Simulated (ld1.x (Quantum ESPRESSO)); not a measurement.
# A TM potential for Yb, from input to tests

Aim: build the potential from the settings below, then test how well it stands in for the atom: other configurations, scattering, ghost states and the plane-wave cutoff that it needs.

Program: ld1.x (Quantum ESPRESSO) 7.5. Reference atom: PBE, scalar-relativistic, spherical and spin-unpolarised. All values are calculated.

### 1 The atom and the settings

Typed settings, in words:

```json
{
 "element": "ytterbium (Yb, Z = 70)",
 "type": "norm-conserving Troullier–Martins (Kleinman–Bylander form)",
 "frozen core": "[Kr] 4d10 5s2",
 "valence charge": "22",
 "reference configuration": "4f14 5p6 5d0 6s2 6p0",
 "partial waves": "5p (bound): rc 1.50 bohr; 5d (bound, empty): rc 3.50 bohr; 4f (bound): rc 1.25 bohr; 6s (bound): rc 3.05 bohr",
 "local potential": "the s channel",
 "core correction": "a·sin(br)/r model core, default radius (core density twice the valence density)"
}
```

### 2 Generating the potential

Input file Yb.in:

```
 &input
   title='Yb', zed=70., rel=1, dft='PBE', iswitch=3,
   config='[Xe] 4f14 5d0 6s2 6p0',
   nld=4, rlderiv=3.80, eminld=-4.0, emaxld=5.0, deld=0.02
 /
 &inputp
   pseudotype=2, tm=.true., lloc=0,
   nlcc=.true.,
   file_pseudopw='Yb.UPF', file_wfcaegen='ae.wfc', file_wfcncgen='nc.wfc', file_beta='beta', file_chi='chi'
 /
4
5P  2  1   6.00   0.00  1.50  1.50  0.0
5D  3  2   0.00   0.00  3.50  3.50  0.0
4F  4  3  14.00   0.00  1.25  1.25  0.0
6S  1  0   2.00   0.00  3.05  3.05  0.0
 &test
   configts(1)='4f14 5p6 5d0 6s2 6p0'
 /
```

Started as:

```
$ ld1.x < Yb.in > Yb.out
```

What the program wrote to Yb.out (without the banner and most projector matrices):

```text
     Program LD1 v.7.5
     --------------------------- All-electron run ----------------------------

     Yb
     scalar relativistic calculation

     atomic number is 70.00
     dft =PBE   lsd =0 sic =0 latt =0  beta=0.20 tr2=1.0E-14
     Exchange-correlation= PBE
                           (   1   4   3   4   0   0   0)
     mesh =1269 r(mesh) =  99.63413 a.u. xmin = -7.00 dx = 0.01250
     1 Ry =  13.60569312 eV, c = 137.03599908

     n l     nl                  e(Ry)          e(Ha)          e(eV)
     1 0     1S 1( 2.00)     -4501.4844     -2250.7422    -61245.8154
     2 0     2S 1( 2.00)      -762.6556      -381.3278    -10376.4579
     2 1     2P 1( 6.00)      -672.0889      -336.0445     -9144.2359
     3 0     3S 1( 2.00)      -171.9014       -85.9507     -2338.8370
     3 1     3P 1( 6.00)      -144.6057       -72.3028     -1967.4603
     4 0     4S 1( 2.00)       -33.8182       -16.9091      -460.1197
     4 1     4P 1( 6.00)       -24.8609       -12.4305      -338.2503
     3 2     3D 1(10.00)      -111.3992       -55.6996     -1515.6638
     5 0     5S 1( 2.00)        -4.0368        -2.0184       -54.9231
     5 1     5P 1( 6.00)        -2.0154        -1.0077       -27.4211
     4 2     4D 1(10.00)       -13.0777        -6.5388      -177.9311
     4 3     4F 1(14.00)        -0.2214        -0.1107        -3.0118
     5 2     5D 1( 0.00)        -0.0489        -0.0245        -0.6658
     6 0     6S 1( 2.00)        -0.2880        -0.1440        -3.9184
     6 1     6P 1( 0.00)        -0.0813        -0.0406        -1.1057

     final scf error:  2.3E-15 reached in  38 iterations

     Etot =  -28119.618122 Ry,  -14059.809061 Ha, -382586.894903 eV

     Ekin =   30648.268580 Ry,   15324.134290 Ha,  416990.937056 eV
     Encl =  -69224.606105 Ry,  -34612.303052 Ha, -941848.747218 eV
     Eh   =   11042.278697 Ry,    5521.139348 Ha,  150237.855324 eV
     Exc  =    -585.559294 Ry,    -292.779647 Ha,   -7966.940066 eV

     normalization and overlap integrals

     s(1S/1S) =  1.000000  <r> =   0.0197  <r2> =    0.0005  r(max) =   0.0123
     s(2S/2S) =  1.000000  <r> =   0.0833  <r2> =    0.0082  r(max) =   0.0708
     s(2P/2P) =  1.000000  <r> =   0.0741  <r2> =    0.0067  r(max) =   0.0572
     s(3S/3S) =  1.000000  <r> =   0.2167  <r2> =    0.0537  r(max) =   0.1997
     s(3P/3P) =  1.000000  <r> =   0.2162  <r2> =    0.0542  r(max) =   0.1972
     s(4S/4S) =  1.000000  <r> =   0.4879  <r2> =    0.2688  r(max) =   0.4557
     s(4P/4P) =  1.000000  <r> =   0.5182  <r2> =    0.3057  r(max) =   0.4790
     s(3D/3D) =  1.000000  <r> =   0.1961  <r2> =    0.0451  r(max) =   0.1595
     s(5S/5S) =  1.000000  <r> =   1.2082  <r2> =    1.6466  r(max) =   1.0661
     s(5P/5P) =  1.000000  <r> =   1.4508  <r2> =    2.4071  r(max) =   1.2386
     s(4D/4D) =  1.000000  <r> =   0.5600  <r2> =    0.3644  r(max) =   0.4912
     s(4F/4F) =  1.000001  <r> =   0.7913  <r2> =    0.8865  r(max) =   0.4851
     s(5D/5D) =  1.000000  <r> =   3.9147  <r2> =   20.6167  r(max) =   2.1202
     s(6S/6S) =  1.000000  <r> =   3.9257  <r2> =   17.6385  r(max) =   3.2838
     s(6P/6P) =  1.000000  <r> =   5.8547  <r2> =   39.8916  r(max) =   4.6600

     ------------------------ End of All-electron run ------------------------

     --------------------- Generating NC pseudopotential ---------------------

      Generating local pot.: lloc=0, matching radius rcloc =   3.0500

      Computing core charge for nlcc:

       r > 0.60 : true rho core
       r < 0.60 : rho core = a sin(br)/r    a=  91.89  b=   4.15

      Integrated core pseudo-charge :  21.77

      Wfc   5P  rcut= 1.494  Using Troullier-Martins method

      Wfc   5D  rcut= 3.496  Using Troullier-Martins method

      Wfc   4F  rcut= 1.254  Using Troullier-Martins method

     ------------------- End of pseudopotential generation -------------------

     [... the all-electron block is printed once more ...]


     Computing logarithmic derivative in   3.79155

       Warning: n=4, l=3 expected 0 nodes, found 1
       Setting wfc to zero for this iteration
       (This warning will only be printed once per wavefunction)

     Computing logarithmic derivative in   3.79155
     Computing the partial wave expansion
       no projector for channel:   0
     R is outside the sphere for l=    1 j= 0.00
     R is outside the sphere for l=    2 j= 0.00
     R is outside the sphere for l=    3 j= 0.00

     ---------------------- Testing the pseudopotential ----------------------

     Yb
     scalar relativistic calculation

     atomic number is 70.00   valence charge is 22.00
     dft =PBE   lsd =0 sic =0 latt =0  beta=0.20 tr2=1.0E-14
     mesh =1269 r(mesh) =  99.63413 xmin = -7.00 dx = 0.01250

     n l     nl             e AE (Ry)        e PS (Ry)    De AE-PS (Ry)
     4 3     4F   1(14.00)       -0.22136       -0.22136       -0.00000
     2 1     5P   1( 6.00)       -2.01541       -2.01543        0.00002
     3 2     5D   1( 0.00)       -0.04894       -0.04894       -0.00000
     1 0     6S   1( 2.00)       -0.28800       -0.28800        0.00000
     3 1     6P   1( 0.00)       -0.08127       -0.06566       -0.01561  !

     eps = 7.6E-15  iter = 16

     Etot =  -28119.618122 Ry,  -14059.809061 Ha, -382586.894903 eV
     Etotps =  -469.811252 Ry,    -234.905626 Ha,   -6392.107714 eV

     Ekin =     509.153724 Ry,     254.576862 Ha,    6927.389325 eV
     Encl =    -682.761248 Ry,    -341.380624 Ha,   -9289.440020 eV
     Ehrt =     388.659921 Ry,     194.329960 Ha,    5287.987608 eV
     Ecxc =    -129.281858 Ry,     -64.640929 Ha,   -1758.969282 eV
     (Ecc =     -71.594390 Ry,     -35.797195 Ha,    -974.091302 eV)
     Epseu=    -555.581790 Ry,    -277.790895 Ha,   -7559.075345 eV

     ---------------------- End of pseudopotential test ----------------------
```

Run time: 2.5 s. Hardware: 1 thread of Neoverse-V2, shared host. This counts the later configuration tests of the new file too.

All-electron and pseudo partial waves u(r) = r·R(r), from the program's wave files:

| r (bohr) | 5p AE | 5p PS |
| --- | --- | --- |
| 0.175 | 0.2985 | 0.0294 |
| 0.350 | -0.4119 | 0.1189 |
| 0.525 | -0.2948 | 0.2712 |
| 0.700 | 0.2402 | 0.4796 |
| 0.875 | 0.6669 | 0.7071 |
| 1.050 | 0.8893 | 0.8828 |
| 1.225 | 0.9520 | 0.9496 |
| 1.400 | 0.9165 | 0.9165 |
| 1.575 | 0.8301 | 0.8301 |
| 1.750 | 0.7236 | 0.7236 |
| 1.925 | 0.6149 | 0.6149 |
| 2.100 | 0.5133 | 0.5133 |
| 2.275 | 0.4232 | 0.4232 |
| 2.450 | 0.3457 | 0.3457 |
| 2.625 | 0.2804 | 0.2804 |
| 2.800 | 0.2264 | 0.2264 |
| 2.975 | 0.1820 | 0.1820 |
| 3.150 | 0.1460 | 0.1460 |
| 3.325 | 0.1168 | 0.1168 |
| 3.500 | 0.0932 | 0.0932 |
| 3.675 | 0.0743 | 0.0743 |
| 3.850 | 0.0591 | 0.0591 |
| 4.025 | 0.0470 | 0.0470 |
| 4.200 | 0.0372 | 0.0372 |
| 4.375 | 0.0295 | 0.0295 |
| 4.550 | 0.0233 | 0.0233 |

(Continued in part 2 of 2.)
